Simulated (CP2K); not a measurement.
# BHOF2 (difluorohydroxyborane): PBE/TZV2P-MOLOPT-PBE-GTH (core potential)

Aim: the vertical ionisation energy of BHOF2 (difluorohydroxyborane) at PBE/TZV2P-MOLOPT-PBE-GTH (core potential), from 2 runs. 

Program for the calculation: CP2K 2026.2.

1 further run of the same task is left out (set aside as unsound or not needed).

## (1) The structure to begin with

BHOF2: 5 atoms, total charge 0, spin state singlet. As SMILES, `OB(F)F`. The coordinates come from a PBE0-D4/def2-TZVP relaxation.

Bond lengths: O1–B2 1.345 Å, B2–F3 1.317 Å, B2–F4 1.327 Å, O1–H5 0.960 Å. Angles: O1–B2–F3 119.5°, O1–B2–F4 122.2°, F3–B2–F4 118.3°, B2–O1–H5 113.5°.

## (2) A single-point energy at PBE/TZV2P-MOLOPT-PBE-GTH (core potential)

Contents of qs.inp:

```
&GLOBAL
  PROJECT_NAME qs
  RUN_TYPE ENERGY
  PRINT_LEVEL MEDIUM
&END GLOBAL

&FORCE_EVAL
  METHOD Quickstep
  &DFT
    BASIS_SET_FILE_NAME BASIS_MOLOPT_UZH
    POTENTIAL_FILE_NAME POTENTIAL_UZH
    &QS
      METHOD GPW
      EPS_DEFAULT 1.0E-10
    &END QS
    &MGRID
      CUTOFF 400
      REL_CUTOFF 50
      NGRIDS 4
    &END MGRID
    &POISSON
      PERIODIC NONE
      POISSON_SOLVER MULTIPOLE
    &END POISSON
    &SCF
      SCF_GUESS ATOMIC
      EPS_SCF 1.0E-06
      MAX_SCF 150
      ADDED_MOS 3
      &DIAGONALIZATION
        ALGORITHM STANDARD
      &END DIAGONALIZATION
      &MIXING
        METHOD DIRECT_P_MIXING
        ALPHA 0.4
      &END MIXING
    &END SCF
    &XC
      &XC_FUNCTIONAL PBE
      &END XC_FUNCTIONAL
    &END XC
    &PRINT
      &MOMENTS
        PERIODIC F
        REFERENCE COM
        MAX_MOMENT 1
      &END MOMENTS
      &MO ON
        ENERGIES T
        OCCUPATION_NUMBERS T
        NDIGITS 6
        &EACH
          QS_SCF 0
        &END EACH
        ADD_LAST NUMERIC
      &END MO
      &HIRSHFELD OFF
      &END HIRSHFELD
    &END PRINT
  &END DFT
  &SUBSYS
    &CELL
      ABC 8.2 9.4 8.9
      PERIODIC NONE
    &END CELL
    &COORD
      O      0.038630     1.000750     0.174310
      B      0.105760    -0.342460     0.137210
      F      0.731030    -0.986880     1.100700
      F     -0.439530    -1.051930    -0.843330
      H     -0.435890     1.380520    -0.568880
    &END COORD
    &TOPOLOGY
      &CENTER_COORDINATES
      &END CENTER_COORDINATES
    &END TOPOLOGY
    &KIND O
      BASIS_SET TZV2P-MOLOPT-PBE-GTH-q6
      POTENTIAL GTH-PBE-q6
    &END KIND
    &KIND B
      BASIS_SET TZV2P-MOLOPT-PBE-GTH-q3
      POTENTIAL GTH-PBE-q3
    &END KIND
    &KIND F
      BASIS_SET TZV2P-MOLOPT-PBE-GTH-q7
      POTENTIAL GTH-PBE-q7
    &END KIND
    &KIND H
      BASIS_SET TZV2P-MOLOPT-PBE-GTH-q1
      POTENTIAL GTH-PBE-q1
    &END KIND
  &END SUBSYS
&END FORCE_EVAL
```

Command:

```sh
OMP_NUM_THREADS=1 cp2k.psmp -i qs.inp -o qs.out
```

Log:

```text
CP2K| version string:                                       CP2K version 2026.2
[...]
 GLOBAL| Method name                                                        CP2K
[...]
 GLOBAL| Run type                                                         ENERGY
[...]
 DFT| Spin restricted Kohn-Sham (RKS) calculation                            RKS
 DFT| Multiplicity                                                             1
[...]
 DFT| Charge                                                                   0
[...]
 FUNCTIONAL| PBE:
 QS| Method:                                                                 GPW
[...]
 QS| Density cutoff [a.u.]:                                                200.0
[...]
 QS| Relative density cutoff [a.u.]:                                        25.0
[...]
                             - Atoms:                                          5
[...]
                             - Spherical basis functions:                    130
[...]
 Number of electrons:                                                         24
[...]
     1 P_Mix/Diag. 0.40E+00    0.6     1.44256443       -67.9016834220 -6.79E+01
[...]
    13 DIIS/Diag.  0.13E-05    0.6     0.00000050       -68.0958852935 -4.73E-11
  *** SCF run converged in    13 steps ***
[...]
  Overlap energy of the core charge distribution:               0.00000310604448
  Self energy of the core charge distribution:               -177.70893178524295
  Core Hamiltonian energy:                                     50.90789003048732
  Hartree energy:                                              73.05151415251103
  Exchange-correlation energy:                                -14.34636079725687
  Total energy:                                               -68.09588529345697
[...]
                     Mulliken Population Analysis
 #  Atom  Element  Kind  Atomic population                           Net charge
       1     O        1          6.363027                             -0.363027
       2     B        2          2.094897                              0.905103
       3     F        3          7.306267                             -0.306267
       4     F        3          7.323903                             -0.323903
       5     H        4          0.911906                              0.088094
 # Total charge                             24.000000                  0.000000
[...]
  Dipole moment [Debye]
    X= -0.8158695E+00 Y=  0.1244426E+01 Z= -0.1206737E+01  Total=      1.9158427
 ENERGY| Total FORCE_EVAL ( QS ) energy [hartree]            -68.095885293456973
[...]
```

Run time: 9.3 s. Hardware: 1 thread of Arm Neoverse V2, shared host; peak memory 0.58 GiB.

## (3) The doublet cation

Contents of run.inp:

```
&GLOBAL
  PROJECT run
  RUN_TYPE ENERGY
  PRINT_LEVEL MEDIUM
&END GLOBAL

&FORCE_EVAL
  METHOD QUICKSTEP
  &DFT
    BASIS_SET_FILE_NAME BASIS_MOLOPT_UZH
    POTENTIAL_FILE_NAME POTENTIAL_UZH
    CHARGE 1
    MULTIPLICITY 2
    LSD T
    &QS
      METHOD GPW
      EPS_DEFAULT 1.0E-10
    &END QS
    &MGRID
      CUTOFF 400
      REL_CUTOFF 50
      NGRIDS 4
    &END MGRID
    &POISSON
      PERIODIC NONE
      POISSON_SOLVER MULTIPOLE
    &END POISSON
    &SCF
      SCF_GUESS ATOMIC
      EPS_SCF 1.0E-06
      MAX_SCF 50
      &OT
        MINIMIZER DIIS
        PRECONDITIONER FULL_ALL
      &END OT
      &OUTER_SCF
        EPS_SCF 1.0E-06
        MAX_SCF 10
      &END OUTER_SCF
    &END SCF
    &XC
      &XC_FUNCTIONAL PBE
      &END XC_FUNCTIONAL
    &END XC
    &PRINT
      &MOMENTS
        PERIODIC F
        REFERENCE COM
        MAX_MOMENT 1
      &END MOMENTS
      &MO_CUBES
        NLUMO 3
        NHOMO -1
        WRITE_CUBE F
      &END MO_CUBES
      &HIRSHFELD OFF
      &END HIRSHFELD
    &END PRINT
  &END DFT
  &SUBSYS
    &CELL
      ABC 8.2 9.4 8.9
      PERIODIC NONE
    &END CELL
    &COORD
      O      3.992880     5.536455     4.495625
      B      4.060010     4.193245     4.458525
      F      4.685280     3.548825     5.422015
      F      3.514720     3.483775     3.477985
      H      3.518360     5.916225     3.752435
    &END COORD
    &KIND O
      BASIS_SET TZV2P-MOLOPT-PBE-GTH-q6
      POTENTIAL GTH-PBE-q6
    &END KIND
    &KIND B
      BASIS_SET TZV2P-MOLOPT-PBE-GTH-q3
      POTENTIAL GTH-PBE-q3
    &END KIND
    &KIND F
      BASIS_SET TZV2P-MOLOPT-PBE-GTH-q7
      POTENTIAL GTH-PBE-q7
    &END KIND
    &KIND H
      BASIS_SET TZV2P-MOLOPT-PBE-GTH-q1
      POTENTIAL GTH-PBE-q1
    &END KIND
  &END SUBSYS
&END FORCE_EVAL
```

Command:

```sh
OMP_NUM_THREADS=1 cp2k.psmp -i run.inp > run.out 2>&1
```

Log (excerpt; [...] marks lines left out):

```text
CP2K| version string:                                       CP2K version 2026.2
[...]
 GLOBAL| Method name                                                        CP2K
[...]
 GLOBAL| Run type                                                         ENERGY
[...]
 DFT| Spin unrestricted (spin-polarized) Kohn-Sham calculation               UKS
 DFT| Multiplicity                                                             2
[...]
 DFT| Charge                                                                   1
[...]
 FUNCTIONAL| PBE:
 QS| Method:                                                                 GPW
[...]
 QS| Density cutoff [a.u.]:                                                200.0
[...]
 QS| Relative density cutoff [a.u.]:                                        25.0
[...]
                             - Atoms:                                          5
[...]
                             - Spherical basis functions:                    130
[...]
 Number of electrons:                                                         12
[...]
     1 OT DIIS     0.15E+00    1.0     0.06497477       -65.4266685250 -6.54E+01
[...]
    14 OT DIIS     0.15E+00    1.1     0.00000099       -67.6079484705 -3.83E-09
  *** SCF run converged in    14 steps ***
[...]
  Overlap energy of the core charge distribution:               0.00000310604448
  Self energy of the core charge distribution:               -177.70893178524295
  Core Hamiltonian energy:                                     50.36685786412873
  Hartree energy:                                              73.67235176671427
  Exchange-correlation energy:                                -13.93822942219250
  Total energy:                                               -67.60794847054797
[...]
                     Mulliken Population Analysis
 #  Atom  Element  Kind  Atomic population (alpha,beta) Net charge  Spin moment
       1     O        1         3.288347     2.681614     0.030038     0.606733
       2     B        2         0.954572     0.975541     1.069887    -0.020968
       3     F        3         3.666948     3.456778    -0.123726     0.210170
       4     F        3         3.673616     3.464704    -0.138321     0.208912
[...]
  Dipole moment [Debye]
    X= -0.9837707E+00 Y=  0.3409888E+01 Z= -0.1435017E+01  Total=      3.8281083
[...]
 HOMO - LUMO gap [eV] :    0.162178
 ENERGY| Total FORCE_EVAL ( QS ) energy [hartree]            -67.607948470547967
[...]
```

Run time: 72 s. Hardware: 1 thread of Arm Neoverse V2, shared host; peak memory 0.73 GiB.

## (4) What came out

At PBE/TZV2P-MOLOPT-PBE-GTH (core potential):

| quantity | value |
| --- | --- |
| singlet BHOF2: total energy | -68.09589 Eh |
| singlet BHOF2: dipole moment | 1.92 D |
| singlet BHOF2: HOMO energy | -8.95 eV |
| singlet BHOF2: LUMO energy | -0.20 eV |
| singlet BHOF2: HOMO–LUMO gap | 8.75 eV |
| doublet cation: total energy | -67.60795 Eh |
| doublet cation: HOMO energy (highest over α and β) | -17.58 eV |
| doublet cation: LUMO energy (lowest over α and β) | -17.41 eV |
| doublet cation: ⟨S²⟩ | 0.755 |
| vertical ionisation energy (to the doublet cation) | 13.277 eV |

What this shows: The vertical ionisation energy comes to 13.28 eV (306 kcal/mol). −ε(HOMO) before ionisation, 8.95 eV, is 4.32 eV below this ionisation energy.
